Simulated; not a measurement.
# HfNbF3: from a guess to a relaxed structure, part 2 of 3

The task: take a trial cell of HfNbF3 to zero force and stress.

DFT PBE, scalar-relativistic, plane waves, PAW. The steps go on from the part before.

### 4 Final relaxation

The end of the coarse run is made exact in the group found at a tolerance of 0.06 Å and reduced to its primitive cell.

input.yaml reads:

```yaml
crystal:
  lattice:
    - [4.3551564585, 0.0, 0.0]
    - [0.0, 4.3551564585, 0.0]
    - [0.0, 0.0, 4.3551564585]
  atoms:
    - { symbol: Hf, position: [0.0, 0.0, 0.0], spin: 1.48 }
    - { symbol: Nb, position: [0.5, 0.5, 0.5], spin: 1.4 }
    - { symbol: F, position: [0.0, 0.5, 0.5] }
    - { symbol: F, position: [0.5, 0.0, 0.5] }
    - { symbol: F, position: [0.5, 0.5, 0.0] }
basis:
  ecutwfc: 420
kpoints:
  mp_grid: { grid: [10, 10, 10] }
hamiltonian:
  xc: pbe
scf:
  occupations: { method: gaussian, width: 0.1 }
output:
  forces: true
  stress: true
  eigenvalues: true
  populations: true
magnetization:
  spin_polarized: true
relax:
  adjacent_minimum: "off"
  f_tol: 0.01
  max_steps: 80
  cell: { stress_tol: 0.05 }
```

Run with:

```console
> dft run input.yaml --threads 1 --pin off --max-ram 2560MiB --backend cpu --events-out ev --progress --plain --runs-dir out
```

Log:

```text
Warning: RAYON_NUM_THREADS=1 ignored (pool sized by the plan → 1); use --threads N
Engine: dft, x86_64-unknown-linux-gnu
Pseudopotentials: kind: paw
Pseudopotential: Hf, paw, valence charge 26, recommended cutoff 420 eV (normal), Hf.paw
Pseudopotential: Nb, paw, valence charge 13, recommended cutoff 420 eV (normal), Nb.paw
Pseudopotential: F, paw, valence charge 7, recommended cutoff 420 eV (normal), F.paw
Functional definition: PBE
  parameter kappa = 0.804
  parameter beta = 0.06672455060314922
  exchange = pbe_x(kappa = kappa, mu = beta*pi^2/3)
  correlation = pbe_c(beta = beta)
Crystal: 5 atoms, lattice volume = 82.606 Å³
Basis set: ecut = 420 eV, 1575 PW (Γ), exchange–correlation on 60×60×60 points (8 copies of the dense FFT grid, shifted against one another)
Bands: 38, of which v1, the nominal top of the filled ones, is band 30 counted from 1 (29 counted from 0)
Symmetry: 48 space group operations
Space group: Pm-3m (ITA 221), of the structure as read, at distance tolerance 4.4e-5 Å
Magnetic group: BNS 221.92 (UNI 1594), of the structure as read, at distance tolerance 4.4e-5 Å
k-points: 56 of 1000
Non-local potential: Hf, projectors of the file, l = 0: 3, l = 1: 2, l = 2: 2, l = 3: 3
Non-local potential: Nb, projectors of the file, l = 0: 3, l = 1: 2, l = 2: 2, l = 3: 1
Non-local potential: F, projectors of the file, l = 0: 2, l = 1: 2, l = 2: 1
PAW form: soft (Blöchl's): semilocal exchange-correlation on the pseudo side does not see the compensation charge
PAW one-centre angular grid: Hf, 590 points (default); XC on 64 Gauss nodes
PAW one-centre angular grid: Nb, 590 points (default); XC on 64 Gauss nodes
PAW one-centre angular grid: F, 110 points (default); XC on 64 Gauss nodes
Initial density: superposition of atomic densities (chi_scale 0.1, normalization cell, long waves kept (reshape's long-wave potential 0.06 eV rms))
Starting moments: Σ|m| = 2.88 μB on 2 of 5 sites
Initial wavefunctions: pseudopotential atomic-orbital guess
Functional: x = pbe(κ = 0.804, μ = 0.2195149727645171), c = pbe(β = 0.06672455060314922)
SCF iter   1: F=—  HF=-22712.609531 eV  |F-HF|=—  |Δ(HF+E_count)|=         —  Δρ=1.82e-1 (↑1.82e-1 ↓1.65e-1)  dr2=1.44e2  dr2_m=1.58e-1  M=2.073 μB ∫|m|=2.409 μB  β_m=0.30  ethr=3.10e-3  ⟨swp⟩=5.0  Hψ=14947  notcnv=0  defer=3
Mixer restart at iter 1: flushing history
preconditioner: auto → Kerker (q_TF=auto, 2.587 Å⁻¹)  [metal: Δε(μ)=0.007 eV  Ē_g=13.525 eV  σ=0.100 eV  W_gap=0.04  n_scr=26 (ndim 8)  ℏωp=27.1 eV  f_vac=0.000  D(μ)=7.56/eV (n_scr^D=80)]
spin=Collinear: Kerker preconditioning applied to the charge; magnetization (m = ρ↑ − ρ↓) channel mixes plain (no charge-response kernel on spin).
SCF iter   2: F=—  HF=-22698.735100 eV  |F-HF|=—  |Δ(HF+E_count)|=    1.39e1  Δρ=6.01e-2 (↑6.01e-2 ↓4.61e-2)  dr2=2.81e1  dr2_m=8.87e-2  M=2.974 μB ∫|m|=2.988 μB  β_m=0.36  ethr=3.10e-3  ⟨swp⟩=3.9  Hψ=10861  notcnv=0  defer=147
SCF iter   3: F=—  HF=-22695.871364 eV  |F-HF|=—  |Δ(HF+E_count)|=    2.86e0  Δρ=3.76e-2 (↑3.76e-2 ↓2.33e-2)  dr2=8.47e0  dr2_m=1.05e-1  M=3.787 μB ∫|m|=3.789 μB  β_m=0.51  ethr=3.10e-3  ⟨swp⟩=3.5  Hψ=9374  notcnv=0  defer=117
SCF iter   4: F=—  HF=-22693.643443 eV  |F-HF|=—  |Δ(HF+E_count)|=    2.23e0  Δρ=1.76e-2 (↑1.76e-2 ↓1.00e-2)  dr2=4.53e-1  dr2_m=5.18e-2  M=4.183 μB ∫|m|=4.183 μB  β_m=0.76  ethr=3.10e-3  ⟨swp⟩=3.1  Hψ=9666  notcnv=0  defer=181
SCF iter   5: F=—  HF=-22694.865167 eV  |F-HF|=—  |Δ(HF+E_count)|=    1.22e0  Δρ=1.17e-2 (↑1.17e-2 ↓3.71e-3)  dr2=3.17e-1  dr2_m=1.81e-2  M=3.968 μB ∫|m|=3.969 μB  β_m=0.80  ethr=7.55e-4  ⟨swp⟩=2.9  Hψ=9283  notcnv=0  defer=174
SCF iter   6: F=—  HF=-22695.044583 eV  |F-HF|=—  |Δ(HF+E_count)|=   1.79e-1  Δρ=5.38e-3 (↑5.38e-3 ↓5.04e-3)  dr2=1.40e-2  dr2_m=1.71e-2  M=3.962 μB ∫|m|=3.963 μB  β_m=0.83  ethr=5.28e-4  ⟨swp⟩=3.1  Hψ=8364  notcnv=0  defer=141
SCF iter   7: F=—  HF=-22695.230373 eV  |F-HF|=—  |Δ(HF+E_count)|=         —  Δρ=1.32e-2 (↑1.32e-2 ↓1.23e-2)  dr2=1.01e-2  dr2_m=1.18e-1  M=4.723 μB ∫|m|=4.725 μB  β_m=0.83  ethr=2.33e-5  ⟨swp⟩=2.3  Hψ=8240  notcnv=0  defer=118
Mixer restart at iter 7: flushing history
SCF iter   8: F=—  HF=-22695.231982 eV  |F-HF|=—  |Δ(HF+E_count)|=   1.61e-3  Δρ=5.21e-3 (↑5.21e-3 ↓4.41e-3)  dr2=6.65e-3  dr2_m=1.62e-2  M=4.877 μB ∫|m|=4.881 μB  β_m=0.91  ethr=1.68e-5  ⟨swp⟩=2.6  Hψ=9004  notcnv=0  defer=128
SCF iter   9: F=—  HF=-22695.237811 eV  |F-HF|=—  |Δ(HF+E_count)|=   5.83e-3  Δρ=1.82e-3 (↑1.82e-3 ↓1.56e-3)  dr2=4.76e-3  dr2_m=8.40e-4  M=4.930 μB ∫|m|=4.936 μB  β_m=0.76  ethr=1.11e-5  ⟨swp⟩=2.6  Hψ=8993  notcnv=0  defer=113
SCF iter  10: F=—  HF=-22695.227844 eV  |F-HF|=—  |Δ(HF+E_count)|=   9.97e-3  Δρ=5.35e-4 (↑4.56e-4 ↓5.35e-4)  dr2=2.89e-4  dr2_m=1.12e-4  M=4.939 μB ∫|m|=4.945 μB  β_m=0.88  ethr=7.93e-6  ⟨swp⟩=2.5  Hψ=8127  notcnv=0  defer=106
SCF iter  11: F=—  HF=-22695.228041 eV  |F-HF|=—  |Δ(HF+E_count)|=   1.98e-4  Δρ=2.95e-4 (↑2.95e-4 ↓2.43e-4)  dr2=1.76e-4  dr2_m=1.10e-5  M=4.943 μB ∫|m|=4.949 μB  β_m=0.90  ethr=4.82e-7  ⟨swp⟩=2.0  Hψ=6686  notcnv=0  defer=106
SCF iter  12: F=—  HF=-22695.228092 eV  |F-HF|=—  |Δ(HF+E_count)|=   5.11e-5  Δρ=1.21e-4 (↑1.17e-4 ↓1.21e-4)  dr2=3.77e-5  dr2_m=6.75e-6  M=4.946 μB ∫|m|=4.953 μB  β_m=0.95  ethr=2.93e-7  ⟨swp⟩=2.0  Hψ=5540  notcnv=0  defer=105
SCF iter  13: F=—  HF=-22695.229946 eV  |F-HF|=—  |Δ(HF+E_count)|=   1.85e-3  Δρ=7.99e-5 (↑7.75e-5 ↓7.99e-5)  dr2=1.77e-5  dr2_m=2.10e-6  M=4.949 μB ∫|m|=4.955 μB  β_m=0.97  ethr=6.29e-8  ⟨swp⟩=2.1  Hψ=7594  notcnv=0  defer=105
SCF iter  14: F=—  HF=-22695.229950 eV  |F-HF|=—  |Δ(HF+E_count)|=   4.04e-6  Δρ=3.23e-5 (↑3.23e-5 ↓1.71e-5)  dr2=1.44e-6  dr2_m=3.02e-7  M=4.947 μB ∫|m|=4.953 μB  β_m=0.99  ethr=2.94e-8  ⟨swp⟩=2.0  Hψ=6222  notcnv=0  defer=105
SCF iter  15: F=—  HF=-22695.229951 eV  |F-HF|=—  |Δ(HF+E_count)|=   7.93e-7  Δρ=7.29e-6 (↑7.29e-6 ↓6.16e-6)  dr2=9.47e-8  dr2_m=1.43e-8  M=4.947 μB ∫|m|=4.953 μB  β_m=0.99  ethr=2.40e-9  ⟨swp⟩=2.5  Hψ=7337  notcnv=0  defer=104
SCF iter  16: F=—  HF=-22695.229951 eV  |F-HF|=—  |Δ(HF+E_count)|=   8.87e-8  Δρ=6.03e-6 (↑6.03e-6 ↓1.85e-6)  dr2=7.18e-8  dr2_m=8.00e-9  M=4.946 μB ∫|m|=4.953 μB  β_m=1.00  ethr=1.58e-10  ⟨swp⟩=5.8  Hψ=16850  notcnv=0
iter 17 did not close the SCF: its close was put off until two iterations running show no level that it waits for move by more than its bar (scf_convergence_deferred on its scf_iter line)
SCF iter  17: F=-22695.229951 eV  HF=-22695.229951 eV  |F-HF|=1.38e-8  |Δ(HF+E_count)|=   7.44e-9  Δρ=2.46e-6 (↑2.46e-6 ↓5.18e-7)  dr2=1.64e-8  dr2_m=1.03e-9  M=4.946 μB ∫|m|=4.953 μB  β_m=1.00  ethr=1.20e-10  ⟨swp⟩=3.2  Hψ=11435  notcnv=0
SCF iter  18: F=-22695.229951 eV  HF=-22695.229951 eV  |F-HF|=1.82e-10  |Δ(HF+E_count)|=  9.31e-10  Δρ=3.34e-7 (↑3.34e-7 ↓1.47e-7)  dr2=2.42e-10  dr2_m=2.08e-11  M=4.946 μB ∫|m|=4.953 μB  ethr=2.73e-11  ⟨swp⟩=2.0  Hψ=10332  notcnv=0
SCF 1 converged in 18 iterations: F = -22695.229951 eV  dr2 = 2.42e-10
relax step   1: F+E_penalty+E_count = -22695.22995079 eV  Δ(F+E_penalty+E_count) = +0.000e0 eV  max|allowed force component| = 1.369e-28 eV/Å  Δτ_max = 0.0000 Å  P = +0.334 GPa  Ω = 82.606 Å³  (18 SCF iters, dr2 threshold 1.00e-7 eV, accepted)
[... 18 lines left out ...]
relax step   2: F+E_penalty+E_count = -22695.22923846 eV  Δ(F+E_penalty+E_count) = +7.123e-4 eV  max|allowed force component| = 1.927e-29 eV/Å  Δτ_max = 0.0000 Å  P = -0.041 GPa  Ω = 82.955 Å³  energy of the carried Pulay correction = -1.030e-3 eV  (9 SCF iters, dr2 threshold 2.78e-7 eV, accepted)
[... 16 lines left out ...]
relax step   3: F+E_penalty+E_count = -22695.23040890 eV  Δ(F+E_penalty+E_count) = -1.170e-3 eV  max|allowed force component| = 8.888e-30 eV/Å  Δτ_max = 0.0000 Å  P = -0.014 GPa  Ω = 82.955 Å³  stress off target by 1.44e-2 GPa  SCF on the basis re-selected at this cell (its energy is not comparable with the rows above)  (11 SCF iters)
basis re-selected at this cell: Δ(F+E_penalty+E_count) = -1.170e-3 eV, ΔP = +0.026 GPa vs the last step (what re-selecting the basis moved, of the pressure what is left beyond the Pulay correction that the steps carried, after the strain that the cell walked since its last selection, with what the two solves' SCF thresholds leave and, on support functions, any second-order correction that the steps lacked; it is no measure of the basis error at this ecutwfc). This SCF's stress stands 1.44e-2 GPa from its target on what of the cell is left free (relax.cell.stress_tol is 5.00e-2 GPa) and its largest allowed force component is 8.89e-30 eV/Å (relax.f_tol is 1.00e-2 eV/Å): within both
SCF converged after 11 iterations
Magnetization: 4.9459 μB (32.4730 up, 27.5270 down)
Absolute magnetization: 4.9612 μB (∫|ρ↑−ρ↓|, with the PAW one-centre terms)
Spin contamination: 0.0058 ħ² per cell (⟨S²⟩ above its minimum at these occupations)
Per-site moments (μB) at R_I (Å): [(1.3098469946634388, 1.2721040755482569), (1.2970700135890318, 0.8995134181952168), (0.11713017408578762, 0.8995134181952168), (0.1171301740857864, 0.8995134181952168), (0.11713017408578706, 0.8995134181952168)]
Free energy (F): -22695.230409 eV
Harris-Foulkes:  -22695.230409 eV  (|F-HF|=3.64e-12)
Internal energy: -22695.214147 eV  (E = F + TS)
E sigma→0 (E₀):  -22695.222278 eV
Entropy (-TS):   -0.016262 eV (-3.252 meV/atom)
Fermi energy:    11.924896 eV
--- Per-component energies (eV) ---
  E_band       = -405.293475
  E_kinetic    = 1431.261181
  E_local      = -8628.895525  (includes V_loc(G=0)·N_el)
  E_nonlocal   = -902.987120
  E_hartree    = 3676.805671
  E_xc         = -709.733009
  E_vxc        = -778.893616  (∫ρ·V_xc dr)
  E_paw        = -10600.917667  (= ΣΔE_a)
  E_vpaw       = 1120.604140  (= ΣTr[D̂ρ^β])
  E_aug_tail   = 0.006146  (compensation charges beyond the density's cutoff)
  E_ewald      = -6960.753824
  E_smearing   = -0.016262  (= −TS)
  E_closure    = -0.000000  (closes the sum)
  Σ components = -22695.230409   (vs F -22695.230409, Δ=0.00e0)
--- Forces (eV/Å), atoms counted from 1 ---
  atom   1  Hf    -0.00000000     0.00000000     0.00000000
  atom   2  Nb     0.00000000     0.00000000    -0.00000000
  atom   3  F      0.00000000     0.00000000     0.00000000
  atom   4  F      0.00000000     0.00000000    -0.00000000
  atom   5  F      0.00000000    -0.00000000     0.00000000
  max |Σ_I F_I| component: 3.46e-29 eV/Å
--- Stress (GPa, compression-positive) ---
       -0.014400       0.000000      -0.000000
        0.000000      -0.014400      -0.000000
        0.000000      -0.000000      -0.014400
  P = ⅓ Tr σ = -0.0144 GPa (-0.144 kbar)
--- Band table (eV; the first three rows and the last of 112) ---
  k-point 0 ↑: bands = ["-52.2988", "-45.0426", "-21.2395", "-21.2395", "-21.2395", "-20.9905", "-20.9905", "-20.9905", "-14.1076", "-13.9206", "-13.9206", "-2.0613", "-2.0585", "-2.0585", "-2.0585", "-2.0533", "-2.0533", "-2.0533", "3.9888", "3.9888", "3.9888", "4.9601", "4.9601", "4.9601", "4.9745", "4.9745", "4.9745", "8.2323", "10.0609", "10.0609", "10.0609", "10.7356", "10.7356", "12.7836", "12.7836", "12.7836", "12.8491", "12.8491"]
[... 3 lines left out ...]
--- Relaxed structure (2 steps of the walk, 2 accepted, 1 SCFs on fresh bases) ---
  F+E_penalty+E_count = -22695.23040890 eV   max|allowed force component| = 8.888e-30 eV/Å   (the final SCF, on the basis selected at the relaxed cell)
  cell:  # Å, volume = 82.9547 Å³
    - [4.361277179128323, 0.0, 0.0]
    - [0.0, 4.361277179128323, -8.024708101613482e-36]
    - [0.0, -8.024708101613482e-36, 4.361277179128323]
  atoms:
    - { symbol: Hf, position: [6.043650285380952e-35, -8.844366271289204e-36, 8.844366271289199e-36] }
    - { symbol: Nb, position: [0.5, 0.5, 0.5] }
    - { symbol: F, position: [-2.196350957370151e-34, 0.5, 0.5] }
    - { symbol: F, position: [0.5, -1.6214671497363536e-35, 0.5] }
    - { symbol: F, position: [0.5, 0.5, 1.4740610452148668e-36] }
--- Löwdin populations: 5 sites ---
  site symbol       q [e]    m [muB]
     0     Hf     25.3887     2.1328
     1     Nb     12.0381     2.4368
     2      F      7.4688     0.1059
     3      F      7.4688     0.1059
     4      F      7.4688     0.1059
  spilling = 0.002777 (of n_electrons = 60.000000)
```

It took 3 min on 1 thread of Intel Xeon at 2.50GHz (Skylake/Cascade Lake), shared host; peak memory 0.59 GiB.

The steps of the relaxation:

```csv
step,E - E(step 1) (eV/cell),largest force component (eV/Å),pressure (GPa),volume (Å³)
1,0.0000,0.0000,0.33,82.61
2,0.0007,0.0000,-0.04,82.95
3,-0.0005,0.0000,-0.01,82.95
```

Step 1 is the start. Step 3 repeats the geometry before it on a plane-wave basis chosen anew for that cell, so its energy need not be comparable with the rows above.

|  | before | after | change |
| --- | --- | --- | --- |
| a (Å) | 4.355 | 4.361 | +0.1 % |
| b (Å) | 4.355 | 4.361 | +0.1 % |
| c (Å) | 4.355 | 4.361 | +0.1 % |
| volume (Å³/atom) | 16.52 | 16.59 | +0.4 % |
| shortest distance (Å) | 2.178 | 2.181 | +0.1 % |
| space group (0.01 Å) | Pm-3m | Pm-3m | same |

Forces and stress were held to the start's 48 operations: a distortion of lower symmetry was not tested.

Site by site:

```tsv
atom	moment in the atom's sphere (μB)	Löwdin electrons
Hf1	1.31	25.39
Nb2	1.30	12.04
F3	0.12	7.47
F4	0.12	7.47
F5	0.12	7.47
```

The Löwdin counts miss 0.17 of the 60 electrons, which the atomic orbitals do not span, so they are no charges.

(Continued in part 3 of 3.)
